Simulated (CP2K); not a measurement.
# CH7AlClNSi (SMILES N[CH2][AlH][SiH2]Cl) at IPEA1-xTB

Aim: the energy change on altering one bond length of CH7AlClNSi at IPEA1-xTB, from 2 runs. 

The calculation is run with CP2K 2026.2.

2 further runs of the same task are left out: 2 set aside as unsound or not needed.

## 1. The structure to begin with

CH7AlClNSi: 12 atoms, total charge 0, spin state singlet. SMILES: `N[CH2][AlH][SiH2]Cl`. Geometry: a rough force-field guess. This is one conformer, not always the lowest.

Bond lengths: N1–C2 1.456 Å, C2–Al3 1.974 Å, Al3–Si4 2.324 Å, Si4–Cl5 2.076 Å, N1–H6 1.120 Å, N1–H7 1.055 Å, C2–H8 1.067 Å, C2–H9 1.104 Å, Al3–H10 1.637 Å, Si4–H11 1.551 Å, Si4–H12 1.472 Å. Some angles: N1–C2–Al3 108.0°, C2–Al3–Si4 122.8°, Al3–Si4–Cl5 111.9°, N1–C2–H8 111.9°, N1–C2–H9 109.3°, Al3–C2–H8 107.1°, Al3–C2–H9 110.4°, C2–N1–H6 104.1°, C2–N1–H7 109.1°, C2–Al3–H10 119.5°.

## 2. A single-point energy at IPEA1-xTB

File molecule.inp:

```
&GLOBAL
   PROJECT_NAME molecule
   RUN_TYPE ENERGY
   PRINT_LEVEL MEDIUM
&END GLOBAL

&FORCE_EVAL
   METHOD QS
   &DFT
      CHARGE 0
      MULTIPLICITY 1
      &QS
         METHOD XTB
         EPS_DEFAULT 1.0E-10
         &XTB
            GFN_TYPE TBLITE
            &TBLITE
               METHOD IPEA1
            &END TBLITE
            CHECK_ATOMIC_CHARGES F
         &END XTB
      &END QS
      &POISSON
         PERIODIC NONE
         POISSON_SOLVER ANALYTIC
      &END POISSON
      &SCF
         SCF_GUESS ATOMIC
         EPS_SCF 1.0E-07
         MAX_SCF 150
         ADDED_MOS 4
         &DIAGONALIZATION
            ALGORITHM STANDARD
         &END DIAGONALIZATION
         &MIXING
            METHOD DIRECT_P_MIXING
            ALPHA 0.4
         &END MIXING
         &SMEAR ON
            METHOD FERMI_DIRAC
            ELECTRONIC_TEMPERATURE [K] 300
         &END SMEAR
      &END SCF
      &PRINT
         &MOMENTS
            PERIODIC F
            REFERENCE COM
            MAX_MOMENT 1
         &END MOMENTS
         &MO ON
            ENERGIES T
            OCCUPATION_NUMBERS T
            NDIGITS 6
            &EACH
               QS_SCF 0
            &END EACH
            ADD_LAST NUMERIC
         &END MO
         &HIRSHFELD OFF
         &END HIRSHFELD
      &END PRINT
   &END DFT
   &SUBSYS
      &CELL
         ABC [angstrom] 19.9 21.6 20.4
         PERIODIC NONE
      &END CELL
      &COORD
         UNIT bohr
         N     -1.1344026     3.0878125     2.8929817
         C     -1.1357254     2.3398589     0.2443416
         Al     1.5429614    -0.2124052    -0.2339481
         Si     0.7190408    -4.2972372    -1.6228968
         Cl     2.4643918    -5.0593638    -5.0525607
         H     -2.7831886     4.4040067     3.0592776
         H      0.4278340     4.2772061     3.2354001
         H     -2.8784308     1.4790886    -0.2927186
         H     -0.7659060     4.0130224    -0.9441072
         H      4.4763832     0.5155173     0.4278340
         H     -2.1843344    -4.4903672    -1.9764646
         H      1.3970745    -6.1616410     0.3269226
      &END COORD
      &TOPOLOGY
         &CENTER_COORDINATES
         &END CENTER_COORDINATES
      &END TOPOLOGY
   &END SUBSYS
&END FORCE_EVAL
```

On the command line:

```
$ OMP_NUM_THREADS=1 cp2k.psmp molecule.inp > molecule.out
```

What it wrote:

```text
CP2K| version string:                                       CP2K version 2026.2
[...]
 GLOBAL| Method name                                                        CP2K
[...]
 GLOBAL| Run type                                                         ENERGY
[...]
                             - Atoms:                                         12
[...]
                             - Spherical basis functions:                     51
[...]
 Number of electrons:                                                         30
[...]
  *** SCF run converged in    17 steps ***
[...]
  Fermi energy:                                                -0.28390807789864
[...]
 TB_DIPOLE| Moment [Debye]         -1.04019226       0.54470646       0.12672209
 TB_DIPOLE| Derivative [a.u.]       0.00000000       0.00000000       0.00000000
[...]
 ENERGY| Total FORCE_EVAL ( QS ) energy [hartree]            -17.756208285405535
[...]
```

It took 1.1 s on 1 thread of Intel Xeon Platinum 8488C (Sapphire Rapids), shared host; peak memory 0.19 GiB.

## 3. The distorted shape at the same level

File run.inp:

```
&FORCE_EVAL
  METHOD QUICKSTEP
  &DFT
    CHARGE 0
    MULTIPLICITY 1
    &QS
      METHOD XTB
      EPS_DEFAULT 1.0E-10
      &XTB
        GFN_TYPE TBLITE
        &TBLITE
          METHOD IPEA1
        &END TBLITE
        CHECK_ATOMIC_CHARGES F
      &END XTB
    &END QS
    &POISSON
      PERIODIC NONE
      POISSON_SOLVER ANALYTIC
    &END POISSON
    ! SCF settings
    &SCF
      SCF_GUESS ATOMIC
      EPS_SCF 1.0E-07
      MAX_SCF 150
      ADDED_MOS 4
      &DIAGONALIZATION
        ALGORITHM STANDARD
      &END DIAGONALIZATION
      &MIXING
        METHOD DIRECT_P_MIXING
        ALPHA 0.4
      &END MIXING
      &SMEAR ON
        METHOD FERMI_DIRAC
        ELECTRONIC_TEMPERATURE [K] 300
      &END SMEAR
    &END SCF
    ! extra output
    &PRINT
      &MOMENTS
        PERIODIC F
        REFERENCE COM
        MAX_MOMENT 1
      &END MOMENTS
      &MO ON
        ENERGIES T
        OCCUPATION_NUMBERS T
        NDIGITS 6
        &EACH
          QS_SCF 0
        &END EACH
        ADD_LAST NUMERIC
      &END MO
      &HIRSHFELD OFF
      &END HIRSHFELD
    &END PRINT
  &END DFT
  ! atoms, cell and kinds
  &SUBSYS
    ! box in angstrom
    &CELL
      ABC [angstrom] 20.2 21.6 20.4
      PERIODIC NONE
    &END CELL
    &COORD
      UNIT bohr
      N     -1.7210435     2.9422393     2.7606348
      C     -1.7223663     2.1942857     0.1119946
      Al     0.9563205    -0.3579784    -0.3662951
      Si     0.1323999    -4.4428104    -1.7552438
      Cl     1.8777509    -5.2049369    -5.1849077
      H     -3.3698295     4.2584336     2.9269307
      H     -0.1588069     4.1316329     3.1030531
      H     -3.4650717     1.3335155    -0.4250655
      H     -1.3525469     3.8674492    -1.0764541
      H      4.4763832     0.5155173     0.4278340
      H     -2.7709753    -4.6359404    -2.1088115
      H      0.8104336    -6.3072142     0.1945757
    &END COORD
    &TOPOLOGY
      &CENTER_COORDINATES
      &END CENTER_COORDINATES
    &END TOPOLOGY
  &END SUBSYS
&END FORCE_EVAL

&GLOBAL
  PROJECT_NAME run
  RUN_TYPE ENERGY
  PRINT_LEVEL MEDIUM
&END GLOBAL
```

On the command line:

```
$ OMP_NUM_THREADS=1 cp2k.psmp run.inp > run.out
```

What it wrote:

```text
CP2K| version string:                                       CP2K version 2026.2
[...]
 GLOBAL| Method name                                                        CP2K
[...]
 GLOBAL| Run type                                                         ENERGY
[...]
                             - Atoms:                                         12
[...]
                             - Spherical basis functions:                     51
[...]
 Number of electrons:                                                         30
[...]
  *** SCF run converged in    17 steps ***
[...]
  Fermi energy:                                                -0.28658898121035
[...]
 TB_DIPOLE| Moment [Debye]         -1.74287458       0.07950426      -0.16962240
 TB_DIPOLE| Derivative [a.u.]       0.00000000       0.00000000       0.00000000
[...]
 ENERGY| Total FORCE_EVAL ( QS ) energy [hartree]            -17.735204619845863
[...]
```

It took 1.1 s on 1 thread of Intel Xeon Platinum 8488C (Sapphire Rapids), shared host; peak memory 0.19 GiB.

## 4. Results

Level: IPEA1-xTB.

```
                                                           quantity         value
                                          first shape: total energy  -17.75621 Eh
             first shape: dipole moment (from atomic charges alone)        1.18 D
                                           first shape: HOMO energy     -10.01 eV
                                           first shape: LUMO energy      -6.83 eV
                                         first shape: HOMO–LUMO gap       3.18 eV
                                      distorted shape: total energy  -17.73520 Eh
         distorted shape: dipole moment (from atomic charges alone)        1.75 D
                                       distorted shape: HOMO energy     -10.07 eV
                                       distorted shape: LUMO energy      -6.90 eV
                                     distorted shape: HOMO–LUMO gap       3.17 eV
energy change with the Al3–H10 bond stretched from 1.637 to 1.965 Å      0.572 eV
```

In words: With the Al3–H10 bond stretched from 1.637 to 1.965 Å the energy rises by 0.57 eV (13.2 kcal/mol). The first shape isn't relaxed at this level, so the change isn't measured from a minimum. The dipole (first shape) comes from point charges on the atoms alone, without atomic dipoles, so it is partial. The dipole (distorted shape) comes from point charges on the atoms alone, without atomic dipoles, so it is partial.
